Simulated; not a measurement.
# MgZrCl4: the cost of one run

Program: an electronic-structure code. Level of theory: DFT PBE+D3(BJ), scalar-relativistic, plane waves, PAW. These are calculated values, not measurements.

1 further run of the same task is left out (set aside as unsound or not needed).

### 1 Starting point

The structure is monoclinic, space group P2/c (No. 13). Conventional cell: a = 6.363 Å, b = 7.418 Å, c = 6.234 Å, α = 90.00°, β = 109.02°, γ = 90.00°. Zr (site symmetry 2) is surrounded by 6 Cl at 2.33 to 2.68 Å. Cl (site symmetry 1) is surrounded by 2 Zr at 2.50 to 2.68 Å. Cl (site symmetry 1) has 1 Zr at 2.33 Å as nearest neighbours.

Structure file:

```
CELL_PARAMETERS angstrom
6.36306 0.00000 0.01981
0.00000 7.41814 0.00000
-2.04998 0.00000 5.88684
ATOMIC_POSITIONS crystal
Zr 0.00000 0.16560 0.25000
Zr 0.00000 0.83440 0.75000
Cl 0.22841 0.10854 0.99724
Cl 0.77159 0.10854 0.50276
Cl 0.77159 0.89146 0.00276
Cl 0.22841 0.89146 0.49724
Cl 0.74359 0.36515 0.01782
Cl 0.25641 0.36515 0.48218
Cl 0.25641 0.63485 0.98218
Cl 0.74359 0.63485 0.51782
```

It is the result of an earlier relaxation at this level (volume 27.82 Å³/atom; gap on the mesh: 3.58 eV).

Reference energy of this cell: -17023.7542 eV (10 atoms, 4×4×4 mesh, zero smearing).

### 2 Next: 2 Mg put on empty site 1 in one host cell

The empty site lies 2.59 Å from the nearest host atom; the cell of 1 host cell is widened for the start only if the site is tight.

The cell holds 2 Zr, 8 Cl, 2 Mg: a = 6.363 Å, b = 7.418 Å, c = 6.234 Å, α = 90.00°, β = 109.02°, γ = 90.00°.

### 3 A first look at the start

Contents of input.yaml:

```yaml
crystal:
  lattice:
    - [6.3630647225, 0.0, 0.0198066018]
    - [0.0, 7.4181384411, 0.0]
    - [-2.0499842775, 0.0, 5.8868391569]
  atoms:
    - { symbol: Zr, position: [1.0, 0.1656004538, 0.25] }
    - { symbol: Zr, position: [1.0, 0.8343995462, 0.75] }
    - { symbol: Cl, position: [0.2284113728, 0.1085416133, 0.9972373467] }
    - { symbol: Cl, position: [0.7715886272, 0.1085416133, 0.5027626533] }
    - { symbol: Cl, position: [0.7715886272, 0.8914583867, 0.0027626533] }
    - { symbol: Cl, position: [0.2284113728, 0.8914583867, 0.4972373467] }
    - { symbol: Cl, position: [0.7435869732, 0.3651500242, 0.0178174037] }
    - { symbol: Cl, position: [0.2564130268, 0.3651500242, 0.4821825963] }
    - { symbol: Cl, position: [0.2564130268, 0.6348499758, 0.9821825963] }
    - { symbol: Cl, position: [0.7435869732, 0.6348499758, 0.5178174037] }
    - { symbol: Mg, position: [0.0, 0.3666666667, 0.75] }
    - { symbol: Mg, position: [0.0, 0.6333333333, 0.25] }
basis:
  ecutwfc: 420
kpoints:
  mp_grid: { grid: [4, 4, 4] }
hamiltonian:
  xc: pbe
  dispersion: d3bj
scf:
  occupations: { method: gaussian, width: 0.1 }
output:
  forces: true
  stress: true
  eigenvalues: true
```

Launch:

```sh
$ dft run input.yaml --threads 2 --pin off --max-ram 5120MiB --backend cpu --events-out ev --progress --plain --runs-dir out
```

**Question.** How long does this run take on 2 threads of Arm Neoverse V1, shared host, and how much memory does it need?

About 23 s, with a peak of 0.79 GiB.
